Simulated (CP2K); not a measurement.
# GFN0-xTB run of Si2PH6Cl (SMILES [SiH3][SiH](P)Cl)

What is the energy change on altering one bond length of Si2PH6Cl at GFN0-xTB? 

The calculation is run with CP2K 2026.2.

2 further runs of the same task are left out: 1 that didn't finish, 1 set aside as unsound or not needed.

**1. The system as given**

Si2PH6Cl: 10 atoms, total charge 0, spin state singlet. SMILES: `[SiH3][SiH](P)Cl`. Geometry: relaxed at GFN2-xTB. This is one conformer, not always the lowest.

Bond lengths: Si1–Si2 2.337 Å, Si2–P3 2.253 Å, Si2–Cl4 2.039 Å, Si1–H5 1.466 Å, Si1–H6 1.466 Å, Si1–H7 1.463 Å, Si2–H8 1.471 Å, P3–H9 1.385 Å, P3–H10 1.383 Å. Some angles: Si1–Si2–P3 116.8°, Si1–Si2–Cl4 110.4°, P3–Si2–Cl4 105.2°, Si1–Si2–H8 114.5°, P3–Si2–H8 103.8°, Cl4–Si2–H8 105.0°, Si2–Si1–H5 112.0°, Si2–Si1–H6 109.7°, Si2–Si1–H7 112.3°, Si2–P3–H9 95.3°.

**2. A single-point energy at GFN0-xTB**

Input file calc.inp:

```
&GLOBAL
  PROJECT calc
  RUN_TYPE ENERGY
  PRINT_LEVEL MEDIUM
&END GLOBAL

&FORCE_EVAL
  METHOD QS
  &DFT
    # Quickstep
    &QS
      METHOD XTB
      EPS_DEFAULT 1.0E-10
      &XTB
        GFN_TYPE 0
        CHECK_ATOMIC_CHARGES F
      &END XTB
    &END QS
    &POISSON
      PERIODIC NONE
      POISSON_SOLVER ANALYTIC
    &END POISSON
    # self-consistent field
    &SCF
      SCF_GUESS ATOMIC
      EPS_SCF 1.0E-07
      MAX_SCF 150
      ADDED_MOS 2
      &DIAGONALIZATION
        ALGORITHM STANDARD
      &END DIAGONALIZATION
      &MIXING
        METHOD DIRECT_P_MIXING
        ALPHA 0.4
      &END MIXING
      &SMEAR ON
        METHOD FERMI_DIRAC
        ELECTRONIC_TEMPERATURE [K] 300
      &END SMEAR
    &END SCF
    &PRINT
      &MOMENTS
        PERIODIC F
        REFERENCE COM
        MAX_MOMENT 1
      &END MOMENTS
      &MO ON
        ENERGIES T
        OCCUPATION_NUMBERS T
        NDIGITS 6
        &EACH
          QS_SCF 0
        &END EACH
        ADD_LAST NUMERIC
      &END MO
      &HIRSHFELD OFF
      &END HIRSHFELD
    &END PRINT
  &END DFT
  &SUBSYS
    &CELL
      ABC 14.8 14.7 13.9
      PERIODIC NONE
    &END CELL
    &COORD
      Si     6.282690     8.517355     7.456640
      Si     7.277910     6.655615     6.454920
      P      9.282900     6.018035     7.261370
      Cl     6.078010     5.017765     6.645210
      H      6.056960     8.314935     8.891200
      H      7.162240     9.682235     7.320830
      H      4.995330     8.852935     6.848530
      H      7.508510     6.792765     5.008800
      H      8.916880     6.103245     8.594360
      H      9.804670     7.299365     7.259940
    &END COORD
  &END SUBSYS
&END FORCE_EVAL
```

Launch:

```console
$ OMP_NUM_THREADS=1 cp2k.psmp calc.inp > calc.out
```

Standard output:

```text
CP2K| version string:                                       CP2K version 2026.2
[...]
 GLOBAL| Method name                                                        CP2K
[...]
 GLOBAL| Run type                                                         ENERGY
[...]
                             - Atoms:                                         10
[...]
                             - Spherical basis functions:                     48
[...]
 Number of electrons:                                                         26
[...]
  Fermi energy:                                                -0.29072252935508
[...]
 TB_DIPOLE| Moment [Debye]          0.90411212       1.20927572      -0.30180138
 TB_DIPOLE| Derivative [a.u.]       0.00000000       0.00000000       0.00000000
[...]
 ENERGY| Total FORCE_EVAL ( QS ) energy [hartree]            -13.714160897856335
[...]
```

It took 0.22 s on 1 thread of Arm Neoverse V2, shared host.

**3. The distorted shape, same level**

Input file gas.inp:

```
&GLOBAL
  PROJECT gas
  RUN_TYPE ENERGY
  PRINT_LEVEL MEDIUM
&END

&FORCE_EVAL
  METHOD QS
  &DFT
    &QS
      METHOD XTB
      EPS_DEFAULT 1.0E-10
      &XTB
        GFN_TYPE 0
        CHECK_ATOMIC_CHARGES F
      &END
    &END
    &POISSON
      PERIODIC NONE
      POISSON_SOLVER ANALYTIC
    &END
    ! SCF settings
    &SCF
      SCF_GUESS ATOMIC
      EPS_SCF 1.0E-07
      MAX_SCF 150
      ADDED_MOS 2
      &DIAGONALIZATION
        ALGORITHM STANDARD
      &END
      &MIXING
        METHOD DIRECT_P_MIXING
        ALPHA 0.4
      &END
      &SMEAR ON
        METHOD FERMI_DIRAC
        ELECTRONIC_TEMPERATURE [K] 300
      &END
    &END
    ! extra output
    &PRINT
      &MOMENTS
        PERIODIC F
        REFERENCE COM
        MAX_MOMENT 1
      &END
      &MO ON
        ENERGIES T
        OCCUPATION_NUMBERS T
        NDIGITS 6
        &EACH
          QS_SCF 0
        &END
        ADD_LAST NUMERIC
      &END
      &HIRSHFELD OFF
      &END
    &END
  &END
  &SUBSYS
    &CELL
      ABC 14.9 14.7 13.9
      PERIODIC NONE
    &END
    &COORD
      Si     6.306610     8.517355     7.456640
      Si     7.301830     6.655615     6.454920
      P      9.306820     6.018035     7.261370
      Cl     6.101930     5.017765     6.645210
      H      6.080880     8.314935     8.891200
      H      7.186160     9.682235     7.320830
      H      5.019250     8.852935     6.848530
      H      7.532430     6.792765     5.008800
      H      8.940800     6.103245     8.594360
      H      9.880751     7.427459     7.259797
    &END
  &END
&END
```

Launch:

```console
$ OMP_NUM_THREADS=1 cp2k.psmp -i gas.inp > gas.out 2>&1
```

Standard output:

```text
CP2K| version string:                                       CP2K version 2026.2
[...]
 GLOBAL| Method name                                                        CP2K
[...]
 GLOBAL| Run type                                                         ENERGY
[...]
                             - Atoms:                                         10
[...]
                             - Spherical basis functions:                     48
[...]
 Number of electrons:                                                         26
[...]
  Fermi energy:                                                -0.29158371650659
[...]
 TB_DIPOLE| Moment [Debye]          0.76348232       0.81593578      -0.28562948
 TB_DIPOLE| Derivative [a.u.]       0.00000000       0.00000000       0.00000000
[...]
 ENERGY| Total FORCE_EVAL ( QS ) energy [hartree]            -13.710075588998013
[...]
```

Wall time 0.22 s (1 thread of Arm Neoverse V2, shared host).

**4. Outcome**

Level: GFN0-xTB.

```
                                                          quantity          value
                                         first shape: total energy   -13.71416 Eh
            first shape: dipole moment (from atomic charges alone)         1.54 D
                                          first shape: HOMO energy      -10.17 eV
                                          first shape: LUMO energy       -7.01 eV
                                        first shape: HOMO–LUMO gap        3.15 eV
                                    first shape: dispersion energy  -10.40 kJ/mol
                                     distorted shape: total energy   -13.71008 Eh
        distorted shape: dipole moment (from atomic charges alone)         1.15 D
                                      distorted shape: HOMO energy      -10.17 eV
                                      distorted shape: LUMO energy       -7.04 eV
                                    distorted shape: HOMO–LUMO gap        3.13 eV
                                distorted shape: dispersion energy  -10.37 kJ/mol
energy change with the P3–H10 bond stretched from 1.383 to 1.522 Å       0.111 eV
```

What this shows: With the P3–H10 bond stretched from 1.383 to 1.522 Å the energy rises by 0.11 eV (2.6 kcal/mol). The first shape isn't relaxed at this level, so the change isn't measured from a minimum. The dipole (first shape) comes from point charges on the atoms alone, without atomic dipoles, so it is partial. The dipole (distorted shape) comes from point charges on the atoms alone, without atomic dipoles, so it is partial.
